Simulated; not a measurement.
# CsO2: the cost of one run

Method: DFT PBE, scalar-relativistic, plane waves, PAW.

### 1 The structure to begin with

The structure is tetragonal, space group I4/mmm (No. 139). Conventional cell: a = 4.477 Å, b = 4.477 Å, c = 7.350 Å, α = 90.00°, β = 90.00°, γ = 90.00°. Cs (site symmetry 4/mmm) has 10 O at 3.08 to 3.22 Å as nearest neighbours. O (site symmetry 4mm) is surrounded by 1 O at 1.19 Å.

Coordinates:

```xyz
48
Lattice="4.4770 4.4770 7.3500 6.7155 6.7155 -3.6750 -6.7155 11.1925 3.6750" Properties=species:S:1:pos:R:3 pbc="T T T"
Cs    0.0000    8.9540    0.0000
Cs    0.0000    8.9540    7.3500
Cs    2.2385    6.7155    3.6750
Cs    0.0000    0.0000    0.0000
Cs    6.7155    6.7155    3.6750
Cs    2.2385    2.2385    3.6750
Cs    4.4770    4.4770    0.0000
Cs    2.2385   15.6695    3.6750
Cs   -2.2385   11.1925    3.6750
Cs    0.0000   13.4310    0.0000
Cs    2.2385   11.1925    3.6750
Cs   -2.2385    6.7155    3.6750
Cs    4.4770    8.9540    0.0000
Cs    0.0000    4.4770    0.0000
Cs    6.7155   11.1925    3.6750
Cs    0.0000   13.4310    7.3500
O     0.0000    8.9540    3.0789
O     2.2385   11.1925   -0.5961
O     2.2385    6.7155    6.7539
O     6.7155    6.7155   -0.5961
O     2.2385    2.2385   -0.5961
O     8.9540    8.9540    3.0789
O     4.4770    4.4770    3.0789
O     2.2385   15.6695    6.7539
O    -2.2385   11.1925    6.7539
O     0.0000   13.4310    3.0789
O     2.2385   11.1925    6.7539
O     4.4770   13.4310    3.0789
O     4.4770    8.9540    3.0789
O     0.0000    4.4770    3.0789
O     2.2385    6.7155   -0.5961
O    -4.4770    8.9540    3.0789
O     0.0000    8.9540    4.2711
O     2.2385   11.1925    0.5961
O     8.9540   13.4310    4.2711
O     6.7155    6.7155    0.5961
O     2.2385    2.2385    0.5961
O     8.9540    8.9540    4.2711
O     4.4770    4.4770    4.2711
O     2.2385   15.6695    7.9461
O     4.4770   17.9080    4.2711
O     0.0000   13.4310    4.2711
O     2.2385   11.1925    7.9461
O     4.4770   13.4310    4.2711
O     4.4770    8.9540    4.2711
O     6.7155   11.1925    0.5961
O     2.2385    6.7155    0.5961
O     2.2385   15.6695    0.5961
```

The runs take a perfect supercell of 48 atoms; the defect goes to fractional position (0.000, 0.500, 0.500).

### 2 The perfect supercell

Input file input.yaml:

```yaml
crystal:
  lattice:
    - [4.477, 4.477, 7.35]
    - [6.7155, 6.7155, -3.675]
    - [-6.7155, 11.1925, 3.675]
  atoms:
    - { symbol: Cs, position: [0.0, 0.5, 0.5] }
    - { symbol: Cs, position: [0.75, 0.0, 0.5] }
    - { symbol: Cs, position: [0.5, 0.25, 0.25] }
    - { symbol: Cs, position: [0.0, 0.0, 0.0] }
    - { symbol: Cs, position: [0.75, 0.5, 0.0] }
    - { symbol: Cs, position: [0.5, 0.0, 0.0] }
    - { symbol: Cs, position: [0.25, 0.5, 0.0] }
    - { symbol: Cs, position: [0.5, 0.75, 0.75] }
    - { symbol: Cs, position: [0.25, 0.25, 0.75] }
    - { symbol: Cs, position: [0.0, 0.75, 0.75] }
    - { symbol: Cs, position: [0.5, 0.5, 0.5] }
    - { symbol: Cs, position: [0.25, 0.0, 0.5] }
    - { symbol: Cs, position: [0.25, 0.75, 0.25] }
    - { symbol: Cs, position: [0.0, 0.25, 0.25] }
    - { symbol: Cs, position: [0.75, 0.75, 0.25] }
    - { symbol: Cs, position: [0.75, 0.25, 0.75] }
    - { symbol: O, position: [0.314175, 0.29055, 0.5] }
    - { symbol: O, position: [0.064175, 0.79055, 0.5] }
    - { symbol: O, position: [0.814175, 0.04055, 0.25] }
    - { symbol: O, position: [0.314175, 0.79055, 0.0] }
    - { symbol: O, position: [0.064175, 0.29055, 0.0] }
    - { symbol: O, position: [0.814175, 0.79055, 0.0] }
    - { symbol: O, position: [0.564175, 0.29055, 0.0] }
    - { symbol: O, position: [0.814175, 0.54055, 0.75] }
    - { symbol: O, position: [0.564175, 0.04055, 0.75] }
    - { symbol: O, position: [0.314175, 0.54055, 0.75] }
    - { symbol: O, position: [0.814175, 0.29055, 0.5] }
    - { symbol: O, position: [0.564175, 0.79055, 0.5] }
    - { symbol: O, position: [0.564175, 0.54055, 0.25] }
    - { symbol: O, position: [0.314175, 0.04055, 0.25] }
    - { symbol: O, position: [0.064175, 0.54055, 0.25] }
    - { symbol: O, position: [0.064175, 0.04055, 0.75] }
    - { symbol: O, position: [0.435825, 0.20945, 0.5] }
    - { symbol: O, position: [0.185825, 0.70945, 0.5] }
    - { symbol: O, position: [0.935825, 0.95945, 0.25] }
    - { symbol: O, position: [0.435825, 0.70945, 0.0] }
    - { symbol: O, position: [0.185825, 0.20945, 0.0] }
    - { symbol: O, position: [0.935825, 0.70945, 0.0] }
    - { symbol: O, position: [0.685825, 0.20945, 0.0] }
    - { symbol: O, position: [0.935825, 0.45945, 0.75] }
    - { symbol: O, position: [0.685825, 0.95945, 0.75] }
    - { symbol: O, position: [0.435825, 0.45945, 0.75] }
    - { symbol: O, position: [0.935825, 0.20945, 0.5] }
    - { symbol: O, position: [0.685825, 0.70945, 0.5] }
    - { symbol: O, position: [0.685825, 0.45945, 0.25] }
    - { symbol: O, position: [0.435825, 0.95945, 0.25] }
    - { symbol: O, position: [0.185825, 0.45945, 0.25] }
    - { symbol: O, position: [0.185825, 0.95945, 0.75] }
basis:
  ecutwfc: 420
  fft_grid_basis: typed
kpoints:
  mp_grid: { grid: [2, 1, 2] }
hamiltonian:
  xc: pbe
scf:
  occupations: { method: gaussian, width: 0.05 }
output:
  forces: true
  stress: false
  eigenvalues: true
  bader: false
  write_density: true
  volumetric_format: npy
```

Command:

```
> dft run input.yaml --threads 4 --pin off --max-ram 10240MiB --backend cpu --events-out ev --progress --plain --runs-dir out
```

Q: Estimate wall time and peak memory on 4 threads of Arm Neoverse V2, shared host.

About 13 s, with a peak of 3.8 GiB.
